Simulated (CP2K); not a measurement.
**C2H7FSi2 (SMILES F[Si]1([SiH3])CC1): a chain of runs**

Aim: a geometry optimisation (GFN1-xTB), then vibrational wavenumbers, then a saddle-point search of C2H7FSi2. 

The calculation is run with CP2K 2026.2.

1 further run of the same task is left out (set aside as unsound or not needed).

### Step 1. The structure to begin with

C2H7FSi2: 12 atoms, total charge 0, spin state singlet. As SMILES, `F[Si]1([SiH3])CC1`. All atoms were displaced at random from a relaxed shape. The run starts from this shape.

Bond lengths: F1–Si2 1.566 Å, Si2–Si3 2.204 Å, Si2–C4 1.904 Å, Si2–C5 1.824 Å, C4–C5 1.510 Å, Si3–H6 1.514 Å, Si3–H7 1.508 Å, Si3–H8 1.453 Å, C4–H9 1.121 Å, C4–H10 0.988 Å, C5–H11 1.107 Å, C5–H12 1.042 Å. Some angles: F1–Si2–Si3 119.3°, F1–Si2–C4 110.8°, F1–Si2–C5 114.3°, Si3–Si2–C4 113.7°, Si3–Si2–C5 126.0°, C4–Si2–C5 47.7°, Si2–C4–C5 63.4°, Si2–C5–C4 68.9°, Si2–Si3–H6 110.2°, Si2–Si3–H7 111.6°.

### Step 2. A geometry optimisation at GFN1-xTB (run 1)

Contents of molecule.xyz:

```xyz
12

F     -2.098038    -0.560061     0.621763
Si    -0.608276    -0.376481     0.175019
Si     0.998278    -0.566154     1.672224
C     -0.423114     1.141804    -0.958909
C     -0.380554    -0.211839    -1.627546
H      0.963188     0.607476     2.627797
H      2.362880    -0.491353     1.035563
H      0.985495    -1.797842     2.443825
H     -1.415154     1.660388    -1.011960
H      0.371504     1.712476    -0.818600
H      0.607913    -0.504515    -2.031087
H     -1.185927    -0.535916    -2.203496
```

Contents of job.inp:

```
&GLOBAL
  PROJECT_NAME job
  RUN_TYPE GEO_OPT
  PRINT_LEVEL LOW
&END GLOBAL
&FORCE_EVAL
  METHOD QUICKSTEP
  &DFT
    &QS
      METHOD XTB
      EPS_DEFAULT 1.0E-10
      &XTB
        GFN_TYPE 1
        CHECK_ATOMIC_CHARGES F
      &END XTB
    &END QS
    &POISSON
      PERIODIC NONE
      POISSON_SOLVER ANALYTIC
    &END POISSON
    ! self-consistent field
    &SCF
      SCF_GUESS ATOMIC
      EPS_SCF 1.0E-07
      MAX_SCF 80
      &DIAGONALIZATION
        ALGORITHM STANDARD
      &END DIAGONALIZATION
      &MIXING
        METHOD DIRECT_P_MIXING
        ALPHA 0.4
      &END MIXING
    &END SCF
    &PRINT
      &MOMENTS
        PERIODIC F
        REFERENCE COM
        MAX_MOMENT 1
      &END MOMENTS
      &MULLIKEN OFF
      &END MULLIKEN
      &HIRSHFELD OFF
      &END HIRSHFELD
    &END PRINT
  &END DFT
  ! atoms, cell and kinds
  &SUBSYS
    &CELL
      ABC 16.5 15.5 16.8
      PERIODIC NONE
    &END CELL
    &TOPOLOGY
      COORD_FILE_NAME molecule.xyz
      COORD_FILE_FORMAT XYZ
      &CENTER_COORDINATES
      &END CENTER_COORDINATES
    &END TOPOLOGY
  &END SUBSYS
&END FORCE_EVAL
! ionic moves
&MOTION
  &GEO_OPT
    OPTIMIZER BFGS
    MAX_ITER 100
    MAX_FORCE 1.0E-04
    RMS_FORCE 6.7E-05
  &END GEO_OPT
  ! extra output
  &PRINT
    &TRAJECTORY
      &EACH
        GEO_OPT 1
      &END EACH
    &END TRAJECTORY
    &FORCES ON
      &EACH
        GEO_OPT 1
      &END EACH
    &END FORCES
    &RESTART OFF
    &END RESTART
    &RESTART_HISTORY OFF
    &END RESTART_HISTORY
  &END PRINT
&END MOTION
```

Started as:

```sh
$ OMP_NUM_THREADS=1 cp2k.psmp job.inp > job.out
```

Standard output:

```text
CP2K| version string:                                       CP2K version 2026.2
 CP2K| Input file name                                                   job.inp

 GLOBAL| Basis set file name                                           BASIS_SET
 GLOBAL| Potential file name                                           POTENTIAL
 GLOBAL| Coordinate file name                                       molecule.xyz
 GLOBAL| Method name                                                        CP2K
 GLOBAL| Project name                                                        job
 GLOBAL| Run type                                                        GEO_OPT
 GLOBAL| FFT library                                                       FFTW3
 GLOBAL| Diagonalization library                                       ScaLAPACK
 GLOBAL| Global print level                                                  LOW
 GLOBAL| Total number of message passing processes                             1
 GLOBAL| Number of threads for this process                                    1
 GLOBAL| CPU model name                                                  UNKNOWN

 GENERATE|  Preliminary Number of Bonds generated:                             0
 GENERATE|  Achieved consistency in connectivity generation.

 TOTAL NUMBERS AND MAXIMUM NUMBERS

  Total number of            - Atomic kinds:                                   4
                             - Atoms:                                         12
                             - Shell sets:                                    26
                             - Shells:                                        26
                             - Primitive Cartesian functions:                184
                             - Cartesian basis functions:                     46
                             - Spherical basis functions:                     44

  Maximum angular momentum of the orbital basis functions:                     2

 SCF PARAMETERS         Density guess:                                    ATOMIC
                        --------------------------------------------------------
                        max_scf:                                              80
                        max_scf_history:                                       0
                        max_diis:                                              4
                        --------------------------------------------------------
                        eps_scf:                                        1.00E-07
                        eps_scf_history:                                0.00E+00
                        eps_diis:                                       1.00E-01
                        eps_eigval:                                     1.00E-05
                        --------------------------------------------------------
                        level_shift [a.u.]:                             0.000000
                        --------------------------------------------------------
                        Mixing method:                           DIRECT_P_MIXING
                        --------------------------------------------------------
                        No outer SCF

 BFGS| Use rational function optimization for step estimation:                NO
 BFGS| Use model Hessian for initial guess:                                  YES
 BFGS| Restart Hessian:                                                       NO
 BFGS| Trust radius:                                                       0.472

 *******************************************************************************
 ***                     STARTING GEOMETRY OPTIMIZATION                      ***
 ***                                   BFGS                                  ***
 *******************************************************************************

 Extrapolation method: initial_guess

 Number of electrons:                                                         30
 Number of occupied orbitals:                                                 15
 Number of molecular orbitals:                                                15

 Number of orbital functions:                                                 44
 Number of independent orbital functions:                                     44

 SCF WAVEFUNCTION OPTIMIZATION

  Step     Update method      Time    Convergence         Total energy    Change
  ------------------------------------------------------------------------------
     1 P_Mix/Diag. 0.40E+00    0.0     0.47505019       -16.7794181068 -1.68E+01
     2 P_Mix/Diag. 0.40E+00    0.0     0.30576303       -16.7499293195  2.95E-02
     3 P_Mix/Diag. 0.40E+00    0.0     0.08583392       -16.7828555450 -3.29E-02
     4 DIIS/Diag.  0.34E-01    0.0     0.01959824       -16.8041890094 -2.13E-02
     5 DIIS/Diag.  0.13E-01    0.0     0.01934188       -16.8374324368 -3.32E-02
     6 DIIS/Diag.  0.15E-01    0.0     0.01152485       -16.8373410184  9.14E-05
     7 DIIS/Diag.  0.11E-02    0.0     0.00153805       -16.8376552720 -3.14E-04
     8 DIIS/Diag.  0.16E-02    0.0     0.00120823       -16.8376539094  1.36E-06
     9 DIIS/Diag.  0.72E-04    0.0     0.00007283       -16.8376566210 -2.71E-06
[... 18 lines left out ...]
  Total energy:                                               -16.83765662798170
[... 63 lines left out ...]
 TB_DIPOLE| Moment [Debye]          1.24294044      -0.34714493       0.14389542
[... 73 lines left out ...]
  Total energy:                                               -16.86654515806332
[... 73 lines left out ...]
  Repulsive potential energy:                                   0.15045135933056
[... 41 lines left out ...]
 OPT| RMS gradient is converged                                               NO
[... 69 lines left out ...]
 OPT| RMS step size is converged                                              NO
[... 62 lines left out ...]
 OPT| Total energy [hartree]                                      -16.8696146221
[... 67 lines left out ...]
 TB_DIPOLE| Ref. Point [Bohr]      14.65506657      14.22705037      16.17131043
[... 69 lines left out ...]
  DFTB3 3rd order energy:                                       0.00182754052805
[... 70 lines left out ...]
  *** SCF run converged in     9 steps ***
[... 40 lines left out ...]
 OPT| Maximum gradient is converged                                           NO
[... 67 lines left out ...]
 OPT| Maximum step size is converged                                          NO
[... 56 lines left out ...]
 TB_DIPOLE| Moment [Debye]          1.13860445       0.10627426       0.14854934
[... 71 lines left out ...]
  Total energy:                                               -16.87046610818928
[... 68 lines left out ...]
  Repulsive potential energy:                                   0.14971611597149
[... 41 lines left out ...]
 OPT| RMS gradient is converged                                               NO
[... 67 lines left out ...]
 OPT| RMS step size is converged                                              NO
[... 59 lines left out ...]
 OPT| Total energy [hartree]                                      -16.8707022023
[... 65 lines left out ...]
 TB_DIPOLE| Ref. Point [Bohr]      14.74641758      14.31383056      16.19580390
[... 68 lines left out ...]
  DFTB3 3rd order energy:                                       0.00178566903982
[... 69 lines left out ...]
  *** SCF run converged in     8 steps ***
[... 35 lines left out ...]
 OPT| Convergence limit for RMS gradient                            0.0000670000
[... 67 lines left out ...]
 OPT| Convergence limit for RMS step size                           0.0015000000
[... 55 lines left out ...]
 TB_DIPOLE| Derivative [a.u.]       0.00000000       0.00000000       0.00000000
[... 72 lines left out ...]
 TB_DIPOLE| Dipole type                                             non-periodic
[... 69 lines left out ...]
  Electronic energy:                                            0.01573780040238
[... 59 lines left out ...]
  Step     Update method      Time    Convergence         Total energy    Change
[... 53 lines left out ...]
 OPT| Convergence limit for maximum gradient                        0.0001000000
[... 68 lines left out ...]
 OPT| Convergence limit for maximum step size                       0.0030000000
[... 58 lines left out ...]
 TB_DIPOLE| Moment [a.u.]           0.49358223       0.03694992       0.02579513
[... 69 lines left out ...]
  Dispersion energy:                                           -0.00408137112839
[... 71 lines left out ...]
  Core Hamiltonian energy:                                    -17.03418597137345
[... 41 lines left out ...]
 OPT| Convergence limit for RMS gradient                            0.0000670000
[... 67 lines left out ...]
 OPT| Convergence limit for RMS step size                           0.0015000000
[... 54 lines left out ...]
 TB_DIPOLE| Derivative [a.u.]       0.00000000       0.00000000       0.00000000
[... 71 lines left out ...]
 TB_DIPOLE| Dipole type                                             non-periodic
[... 68 lines left out ...]
  Electronic energy:                                            0.01575850665128
[... 59 lines left out ...]
  Step     Update method      Time    Convergence         Total energy    Change
[... 52 lines left out ...]
 OPT| Convergence limit for maximum gradient                        0.0001000000
[... 68 lines left out ...]
 OPT| Convergence limit for maximum step size                       0.0030000000
[... 56 lines left out ...]
 TB_DIPOLE| Moment [a.u.]           0.49433085       0.03389740       0.02317511
[... 67 lines left out ...]
  Dispersion energy:                                           -0.00408065817903
[... 2 lines left out ...]
  Total energy:                                               -16.87106814523392

 TB_DIPOLE| Dipole type                                             non-periodic
 TB_DIPOLE| Ref. Point [Bohr]      14.77163501      14.40434340      16.22846676
 TB_DIPOLE| Moment [a.u.]           0.49428877       0.03390312       0.02294792
 TB_DIPOLE| Moment [Debye]          1.25635661       0.08617312       0.05832780
 TB_DIPOLE| Derivative [a.u.]       0.00000000       0.00000000       0.00000000

 ENERGY| Total FORCE_EVAL ( QS ) energy [hartree]            -16.871068145233917

 OPT| **************************************************************************
 OPT| Step number                                                             46
 OPT| Optimization method                                                   BFGS
 OPT| Total energy [hartree]                                      -16.8710681452
 OPT| Effective energy change [hartree]                            -0.0000000626
 OPT| Predicted energy change [hartree]                            -0.0000000406
 OPT| Scaling factor                                                0.0000000000
 OPT| Step size                                                     0.0013404000
 OPT| Trust radius                                                  0.4724315332
 OPT| Decrease in energy                                                     YES
 OPT| Used time [s]                                                        0.033
 OPT|
 OPT| Maximum step size                                             0.0013404000
 OPT| Convergence limit for maximum step size                       0.0030000000
 OPT| Maximum step size is converged                                         YES
 OPT|
 OPT| RMS step size                                                 0.0004493465
 OPT| Convergence limit for RMS step size                           0.0015000000
 OPT| RMS step size is converged                                             YES
 OPT|
 OPT| Maximum gradient                                              0.0000478984
 OPT| Convergence limit for maximum gradient                        0.0001000000
 OPT| Maximum gradient is converged                                          YES
 OPT|
 OPT| RMS gradient                                                  0.0000163933
 OPT| Convergence limit for RMS gradient                            0.0000670000
 OPT| RMS gradient is converged                                              YES
 OPT| **************************************************************************
 OPT| Estimated peak process memory after this step [MiB]                    153

 *******************************************************************************
 ***                    GEOMETRY OPTIMIZATION COMPLETED                      ***
 *******************************************************************************

 write_final_structure: Optimization converged, writing XYZ file gladly:
  job-FINAL-1_46.xyz

 write_final_structure: Optimization converged, writing CIF file gladly:
  job-FINAL-1_46.cif

 write_final_structure: Done!

                    Reevaluating energy at the minimum

 Extrapolation method: ASPC

 Number of electrons:                                                         30
 Number of occupied orbitals:                                                 15
 Number of molecular orbitals:                                                15

 Number of orbital functions:                                                 44
 Number of independent orbital functions:                                     44

 SCF WAVEFUNCTION OPTIMIZATION

  Step     Update method      Time    Convergence         Total energy    Change
  ------------------------------------------------------------------------------
     1 P_Mix/Diag. 0.40E+00    0.0     0.00021308       -16.8710680221 -1.69E+01
     2 P_Mix/Diag. 0.40E+00    0.0     0.00012718       -16.8710680714 -4.92E-08
     3 DIIS/Diag.  0.11E-05    0.0     0.00007636       -16.8710681009 -2.95E-08
     4 DIIS/Diag.  0.11E-05    0.0     0.00000084       -16.8710681452 -4.43E-08
     5 DIIS/Diag.  0.29E-06    0.0     0.00000090       -16.8710681452 -6.43E-13
     6 DIIS/Diag.  0.65E-06    0.0     0.00000065       -16.8710681452  1.71E-13
     7 DIIS/Diag.  0.88E-07    0.0     0.00000008       -16.8710681452 -2.06E-13

  *** SCF run converged in     7 steps ***

  Core Hamiltonian energy:                                    -17.03426598543917
  Repulsive potential energy:                                   0.14975826786943
  Electronic energy:                                            0.01574722662453
  DFTB3 3rd order energy:                                       0.00177300389033
  Dispersion energy:                                           -0.00408065817903
  Correction for halogen bonding:                               0.00000000000000

  Total energy:                                               -16.87106814523390

 TB_DIPOLE| Dipole type                                             non-periodic
 TB_DIPOLE| Ref. Point [Bohr]      14.77163501      14.40434340      16.22846676
 TB_DIPOLE| Moment [a.u.]           0.49428882       0.03390299       0.02294815
 TB_DIPOLE| Moment [Debye]          1.25635675       0.08617280       0.05832837
 TB_DIPOLE| Derivative [a.u.]       0.00000000       0.00000000       0.00000000

 ENERGY| Total FORCE_EVAL ( QS ) energy [hartree]            -16.871068145233902

 MEMORY| Estimated peak process memory [MiB]                                 153

 -------------------------------------------------------------------------------
 -                                                                             -
 -                                T I M I N G                                  -
 -                                                                             -
 -------------------------------------------------------------------------------
 SUBROUTINE                       CALLS  ASD         SELF TIME        TOTAL TIME
                                MAXIMUM       AVERAGE  MAXIMUM  AVERAGE  MAXIMUM
 CP2K                                 1  1.0    0.006    0.006    1.786    1.786
 cp_geo_opt                           1  2.0    0.000    0.000    1.668    1.668
 geoopt_bfgs                          1  3.0    0.011    0.011    1.668    1.668
 cp_eval_at                          48  4.0    0.009    0.009    1.621    1.621
 qs_forces                           47  5.0    0.005    0.005    1.587    1.587
 qs_energies                         48  6.0    0.003    0.003    1.424    1.424
 scf_env_do_scf                      48  7.0    0.002    0.002    1.026    1.026
 scf_env_do_scf_inner_loop          446  8.0    0.033    0.033    1.024    1.024
 qs_scf_new_mos                     446  9.0    0.006    0.006    0.801    0.801
 cp_dbcsr_plus_fm_fm_t              541 10.8    0.007    0.007    0.382    0.382
 dbcsr_multiply_generic             719 11.9    0.029    0.029    0.378    0.378
 calculate_dm_sparse                494 10.0    0.002    0.002    0.348    0.348
 build_gfn1_xtb_matrices             95  7.0    0.252    0.252    0.279    0.279
 copy_dbcsr_to_fm                  1071 10.4    0.011    0.011    0.212    0.212
 eigensolver                        447 10.0    0.022    0.022    0.206    0.206
 -------------------------------------------------------------------------------

 -------------------------------------------------------------------------------
```

Wall time 2.2 s (1 thread of Arm Neoverse N1, shared host); peak memory 0.15 GiB.

Steps, from the record of the run:

```tsv
step	energy from the first frame kept (eV)	largest force (eV/Å)
1	0.0000	1.2038
3	-0.1531	0.4486
5	-0.1908	0.2729
7	-0.1980	0.1708
9	-0.2065	0.2876
11	-0.2140	0.1968
13	-0.2187	0.1393
15	-0.2224	0.0945
17	-0.2258	0.1334
19	-0.2277	0.0989
21	-0.2282	0.0216
23	-0.2283	0.0069
25	-0.2283	0.0106
27	-0.2284	0.0121
29	-0.2286	0.0341
31	-0.2291	0.0930
33	-0.2298	0.0393
35	-0.2300	0.0241
37	-0.2302	0.0222
39	-0.2303	0.0105
41	-0.2304	0.0074
43	-0.2304	0.0032
45	-0.2304	0.0014
47	-0.2304	0.0027
```

After the run. Bond lengths: F1–Si2 1.596 Å, Si2–Si3 2.317 Å, Si2–C4 1.881 Å, Si2–C5 1.882 Å, C4–C5 1.601 Å, Si3–H6 1.461 Å, Si3–H7 1.461 Å, Si3–H8 1.462 Å, C4–H9 1.091 Å, C4–H10 1.089 Å, C5–H11 1.089 Å, C5–H12 1.091 Å. Some angles: F1–Si2–Si3 112.3°, F1–Si2–C4 112.4°, F1–Si2–C5 112.5°, Si3–Si2–C4 128.0°, Si3–Si2–C5 127.8°, C4–Si2–C5 50.4°, Si2–C4–C5 64.8°, Si2–C5–C4 64.8°, Si2–Si3–H6 113.8°, Si2–Si3–H7 111.9°.

(Part 1 of 3 ends here.)
